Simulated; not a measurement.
**AlFe: one cell under several functionals**

Aim: hold the geometry of AlFe and change the functional (LDA, PBEsol, PBE), with LAPW and PAW, to see how pressure and electronic structure move. Some runs scale the volume too.

Method: DFT, scalar-relativistic, functionals as named in each step.

## 1. Starting point

The structure is cubic, space group Pm-3m (No. 221). The conventional cell has a = 2.846 Å, b = 2.846 Å, c = 2.846 Å, α = 90.00°, β = 90.00°, γ = 90.00°. Al (site symmetry m-3m) is surrounded by 8 Fe at 2.46 Å. Fe (site symmetry m-3m) is surrounded by 8 Al at 2.46 Å.

Structure file:

```
CELL_PARAMETERS angstrom
2.84551 0.00000 0.00000
0.00000 2.84551 0.00000
0.00000 0.00000 2.84551
ATOMIC_POSITIONS crystal
Al 0.00000 0.00000 0.00000
Fe 0.50000 0.50000 0.50000
```

Atoms are numbered in the order of the input: Al1, Fe2.

## 2. LDA, LAPW

Input file input.yaml:

```yaml
crystal:
  lattice:
    - [2.845506, 0.0, 0.0]
    - [0.0, 2.845506, 0.0]
    - [0.0, 0.0, 2.845506]
  atoms:
    - { symbol: Al, position: [0.0, 0.0, 0.0] }
    - { symbol: Fe, position: [0.5, 0.5, 0.5], spin: 3.0 }
magnetization:
  spin_polarized: true
kpoints:
  mp_grid: { grid: [14, 14, 14] }
  band_path:
    path:
      - [0.0, 0.0, 0.0]
      - [0.0, 0.5, 0.0]
      - [0.5, 0.5, 0.0]
      - [0.0, 0.0, 0.0]
      - [0.5, 0.5, 0.5]
      - [0.0, 0.5, 0.0]
      - [0.5, 0.5, 0.5]
      - [0.5, 0.5, 0.0]
    npoints: 5
scf:
  occupations: { method: fermi_dirac, width: 0.08 }
hamiltonian:
  xc: lda
  pseudopotentials: { kind: all_electron, lapw: { basis_error: 0.0005 } }
output:
  forces: true
  stress: true
  eigenvalues: true
```

Command:

```bash
$ dft run input.yaml --threads 1 --pin off --max-ram 3072MiB --backend cpu --events-out ev --progress --plain --runs-dir out
```

Output, shortened:

```text
LAPW: plane waves up to 8.642 Å⁻¹, error target 5.0e-4 eV per atom; small_component_spin mean_spin; Al in spheres of 1.138 Å, 11 of its electrons in bands, Dirac shells []; Fe in spheres of 1.326 Å, 16 of its electrons in bands, Dirac shells []
[...]
Pseudopotentials: kind: all_electron
Pseudopotential: Al, LAPW, valence charge 11, Koelling and Harmon's equation, gaussian nucleus
Pseudopotential: Fe, LAPW, valence charge 16, Koelling and Harmon's equation, gaussian nucleus
Functional definition: SPW92
[...]
Crystal: 2 atoms, lattice volume = 23.040 Å³
Basis set: ecut = 284.5378659783777 eV, 251 PW (Γ), exchange–correlation at level 2
Bands: 19, of which v1, the nominal top of the filled ones, is band 14 counted from 1 (13 counted from 0)
Symmetry: 48 space group operations
Space group: Pm-3m (ITA 221), of the structure as read, at distance tolerance 2.8e-5 Å
Magnetic group: BNS 221.92 (UNI 1594), of the structure as read, at distance tolerance 2.8e-5 Å
k-points: 120 of 2744
[...]
Starting moments: Σ|m| = 3 μB on 1 of 2 sites
[...]
SCF iter   1: F=—  HF=-41158.084767 eV  |F-HF|=—  |Δ(HF+E_count)|=         —  Δρ=7.28e-2 (↑5.75e-2 ↓7.28e-2)  dr2=3.21e-1  dr2_m=8.60e-1  M=0.871 μB ∫|m|=1.002 μB  β_m=0.30  ethr=1.19e-3  ⟨swp⟩=2.2  Hψ=32031  notcnv=0
[...]
the basis was enlarged: its passes take 957.1 KiB over the memory plan, 2 of 2 planned eigensolver slots
[...]
SCF iter  10: F=-41157.483590 eV  HF=-41157.483590 eV  |F-HF|=3.86e-9  |Δ(HF+E_count)|=   1.91e-9  Δρ=8.19e-7 (↑5.09e-7 ↓8.19e-7)  dr2=4.98e-10  dr2_m=5.56e-12  M=0.619 μB ∫|m|=0.683 μB  ethr=8.29e-12  ⟨swp⟩=2.1  Hψ=11991  notcnv=0
[...]
NSCF: frozen V_eff on 36 k-points
SCF converged after 10 iterations
Magnetization: 0.6192 μB (13.8096 up, 13.1904 down)
Absolute magnetization: 0.6829 μB (∫|ρ↑−ρ↓|)
Spin contamination: 0.0049 ħ² per cell (⟨S²⟩ above its minimum at these occupations)
Per-site moments (μB) at R_I (Å): [(-0.018701119091743656, 1.13837160390903), (0.6498845448825232, 1.3259088419913718)]
Free energy (F): -41157.483590 eV
[...]
E sigma→0 (E₀):  -41157.459664 eV
Entropy (-TS):   -0.047852 eV (-23.926 meV/atom)
Fermi energy:    15.625254 eV
[...]
--- Forces (eV/Å), atoms counted from 1 ---
  atom   1  Al    -0.00000000     0.00000000    -0.00000000
  atom   2  Fe     0.00000000     0.00000000    -0.00000000
[...]
--- Stress (GPa, compression-positive) ---
       -6.045318       0.000000       0.000000
        0.000000      -6.045318      -0.000000
        0.000000      -0.000000      -6.045318
  P = ⅓ Tr σ = -6.0453 GPa (-60.453 kbar)
--- Band table (eV; the first three rows and the last of 240) ---
  k-point 0 ↑: bands = ["-85.4857", "-70.1842", "-47.6767", "-47.6767", "-47.6767", "-36.6436", "-36.6436", "-36.6436", "5.0780", "13.0090", "13.0090", "15.3947", "15.3947", "15.3947", "22.1007", "22.1007", "22.1007", "25.1884", "25.1884"]
[...]
```

Wall time 50 s (1 thread, shared host).

This run gives: pressure -6.05 GPa; no gap; spin moments Al1 -0.02, Fe2 0.65 μB.

## 3. LDA, PAW

input.yaml, as its differences from that of step 2:

```diff
@@ -27,3 +27,3 @@
   xc: lda
-  pseudopotentials: { kind: all_electron, lapw: { basis_error: 0.0005 } }
+  pseudopotentials: { kind: paw }
 output:
@@ -32 +32,6 @@
   eigenvalues: true
+  efg: { contact_densities: true }
+  write_density: true
+  write_potential: true
+  elf: true
+  volumetric_format: npy
```

Command:

```bash
$ dft run input.yaml --threads 1 --pin off --max-ram 3072MiB --backend cpu --events-out ev --progress --plain --runs-dir out
```

Output, shortened:

```text
[...]
Pseudopotentials: kind: paw
Pseudopotential: Al, paw, valence charge 3, recommended cutoff 420 eV (normal)
Pseudopotential: Fe, paw, valence charge 16, recommended cutoff 420 eV (normal)
Functional definition: SPW92
[...]
Crystal: 2 atoms, lattice volume = 23.040 Å³
Basis set: ecut = 420 eV, 461 PW (Γ)
Bands: 15, of which v1, the nominal top of the filled ones, is band 10 counted from 1 (9 counted from 0)
Symmetry: 48 space group operations
Space group: Pm-3m (ITA 221), of the structure as read, at distance tolerance 2.8e-5 Å
Magnetic group: BNS 221.92 (UNI 1594), of the structure as read, at distance tolerance 2.8e-5 Å
k-points: 120 of 2744
[...]
Starting moments: Σ|m| = 3 μB on 1 of 2 sites
[...]
--- Stress (GPa, compression-positive) ---
       -5.941490      -0.000000       0.000000
       -0.000000      -5.941490       0.000000
        0.000000       0.000000      -5.941490
  P = ⅓ Tr σ = -5.9415 GPa (-59.415 kbar)
--- PAW observables at the nuclei: V_zz in 10²¹ V/m², potentials from the cell's mean, atoms counted from 1 ---
  atom   1  Al V_zz =    -0.000000   η = 0.0000   by run symmetry: forbidden
            electrostatic potential = -1237.629918 V   contact ρ = 9983.788630 e/Å³   contact ρ_s (e/Å³): all electrons -0.374781, valence -0.375765
  atom   2  Fe V_zz =    +0.000000   η = 0.0000   by run symmetry: forbidden
            electrostatic potential = -3210.202847 V   contact ρ = 99999.514057 e/Å³   contact ρ_s (e/Å³): all electrons -0.857250, valence +0.669852
--- Band table (eV; the first three rows and the last of 240) ---
  k-point 0 ↑: bands = ["-71.6025", "-38.0542", "-38.0542", "-38.0542", "3.6738", "11.6036", "11.6036", "13.9934", "13.9934", "13.9934", "20.7135", "20.7135", "20.7135", "23.7364", "23.7364"]
[...]
```

Wall time 11 s (1 thread, shared host).

This run gives: pressure -5.94 GPa; no gap; spin moments Al1 -0.02, Fe2 0.63 μB.

## 4. LDA, LAPW, volume × 0.96

Input file input.yaml:

```yaml
crystal:
  lattice:
    - [2.8070485019, 0.0, 0.0]
    - [0.0, 2.8070485019, 0.0]
    - [0.0, 0.0, 2.8070485019]
  atoms:
    - { symbol: Al, position: [0.0, 0.0, 0.0] }
    - { symbol: Fe, position: [0.5, 0.5, 0.5], spin: 3.0 }
magnetization:
  spin_polarized: true
kpoints:
  mp_grid: { grid: [14, 14, 14] }
scf:
  occupations: { method: fermi_dirac, width: 0.08 }
hamiltonian:
  xc: lda
  pseudopotentials: { kind: all_electron, lapw: { basis_error: 0.0005 } }
output:
  forces: true
  stress: true
  eigenvalues: true
```

Command:

```bash
$ dft run input.yaml --threads 1 --pin off --max-ram 3072MiB --backend cpu --events-out ev --progress --plain --runs-dir out
```

Output, shortened:

```text
LAPW: plane waves up to 8.787 Å⁻¹, error target 5.0e-4 eV per atom; small_component_spin mean_spin; Al in spheres of 1.124 Å, 11 of its electrons in bands, Dirac shells []; Fe in spheres of 1.307 Å, 16 of its electrons in bands, Dirac shells []
[...]
Pseudopotentials: kind: all_electron
Pseudopotential: Al, LAPW, valence charge 11, Koelling and Harmon's equation, gaussian nucleus
Pseudopotential: Fe, LAPW, valence charge 16, Koelling and Harmon's equation, gaussian nucleus
Functional definition: SPW92
[...]
Crystal: 2 atoms, lattice volume = 22.118 Å³
Basis set: ecut = 294.1828573331175 eV, 251 PW (Γ), exchange–correlation at level 2
Bands: 19, of which v1, the nominal top of the filled ones, is band 14 counted from 1 (13 counted from 0)
Symmetry: 48 space group operations
Space group: Pm-3m (ITA 221), of the structure as read, at distance tolerance 2.8e-5 Å
[...]
Spin contamination: 0.0040 ħ² per cell (⟨S²⟩ above its minimum at these occupations)
Per-site moments (μB) at R_I (Å): [(-0.015243848489682854, 1.1240630318131175), (0.5975811386149825, 1.3069122442629788)]
Free energy (F): -41157.496654 eV
[...]
E sigma→0 (E₀):  -41157.473284 eV
Entropy (-TS):   -0.046740 eV (-23.370 meV/atom)
Fermi energy:    16.356090 eV
[...]
--- Forces (eV/Å), atoms counted from 1 ---
  atom   1  Al    -0.00000000     0.00000000     0.00000000
  atom   2  Fe     0.00000000    -0.00000000     0.00000000
[...]
--- Stress (GPa, compression-positive) ---
        1.784499       0.000000       0.000000
        0.000000       1.784499       0.000000
        0.000000       0.000000       1.784499
  P = ⅓ Tr σ = 1.7845 GPa (17.845 kbar)
--- Band table (eV; the first three rows and the last of 240) ---
  k-point 0 ↑: bands = ["-84.6186", "-69.4062", "-46.8075", "-46.8075", "-46.8075", "-35.8656", "-35.8656", "-35.8656", "5.5991", "13.6279", "13.6279", "16.1827", "16.1827", "16.1827", "23.1072", "23.1072", "23.1072", "26.1652", "26.1652"]
[...]
```

Run time: 47 s. Hardware: 1 thread, shared host.

Read from it: pressure 1.78 GPa; no gap; spin moments Al1 -0.02, Fe2 0.60 μB.

## 5. LDA, PAW, volume × 0.96

input.yaml, as its differences from that of step 4:

```diff
@@ -16,3 +16,3 @@
   xc: lda
-  pseudopotentials: { kind: all_electron, lapw: { basis_error: 0.0005 } }
+  pseudopotentials: { kind: paw }
 output:
@@ -21 +21,2 @@
   eigenvalues: true
+  efg: { contact_densities: true }
```

Command:

```bash
$ dft run input.yaml --threads 1 --pin off --max-ram 3072MiB --backend cpu --events-out ev --progress --plain --runs-dir out
```

Output, shortened:

```text
[...]
Pseudopotentials: kind: paw
Pseudopotential: Al, paw, valence charge 3, recommended cutoff 420 eV (normal)
Pseudopotential: Fe, paw, valence charge 16, recommended cutoff 420 eV (normal)
Functional definition: SPW92
[...]
Crystal: 2 atoms, lattice volume = 22.118 Å³
Basis set: ecut = 420 eV, 461 PW (Γ)
Bands: 15, of which v1, the nominal top of the filled ones, is band 10 counted from 1 (9 counted from 0)
Symmetry: 48 space group operations
Space group: Pm-3m (ITA 221), of the structure as read, at distance tolerance 2.8e-5 Å
Magnetic group: BNS 221.92 (UNI 1594), of the structure as read, at distance tolerance 2.8e-5 Å
k-points: 120 of 2744
[...]
Starting moments: Σ|m| = 3 μB on 1 of 2 sites
[...]
--- Stress (GPa, compression-positive) ---
        1.923641       0.000000       0.000000
        0.000000       1.923641       0.000000
        0.000000       0.000000       1.923641
  P = ⅓ Tr σ = 1.9236 GPa (19.236 kbar)
--- PAW observables at the nuclei: V_zz in 10²¹ V/m², potentials from the cell's mean, atoms counted from 1 ---
  atom   1  Al V_zz =    +0.000000   η = 0.0000   by run symmetry: forbidden
            electrostatic potential = -1238.640584 V   contact ρ = 9983.883139 e/Å³   contact ρ_s (e/Å³): all electrons -0.334111, valence -0.334305
  atom   2  Fe V_zz =    -0.000000   η = 0.0000   by run symmetry: forbidden
            electrostatic potential = -3210.993177 V   contact ρ = 100000.604943 e/Å³   contact ρ_s (e/Å³): all electrons -0.770801, valence +0.629855
--- Band table (eV; the first three rows and the last of 240) ---
  k-point 0 ↑: bands = ["-70.8805", "-37.3324", "-37.3324", "-37.3324", "4.1386", "12.1662", "12.1662", "14.7253", "14.7253", "14.7253", "21.6658", "21.6658", "21.6658", "24.6533", "24.6533"]
[...]
```

Wall time 9.3 s (1 thread, shared host).

Read from it: pressure 1.92 GPa; no gap; spin moments Al1 -0.01, Fe2 0.58 μB.

(Part 1 of 2 ends here.)
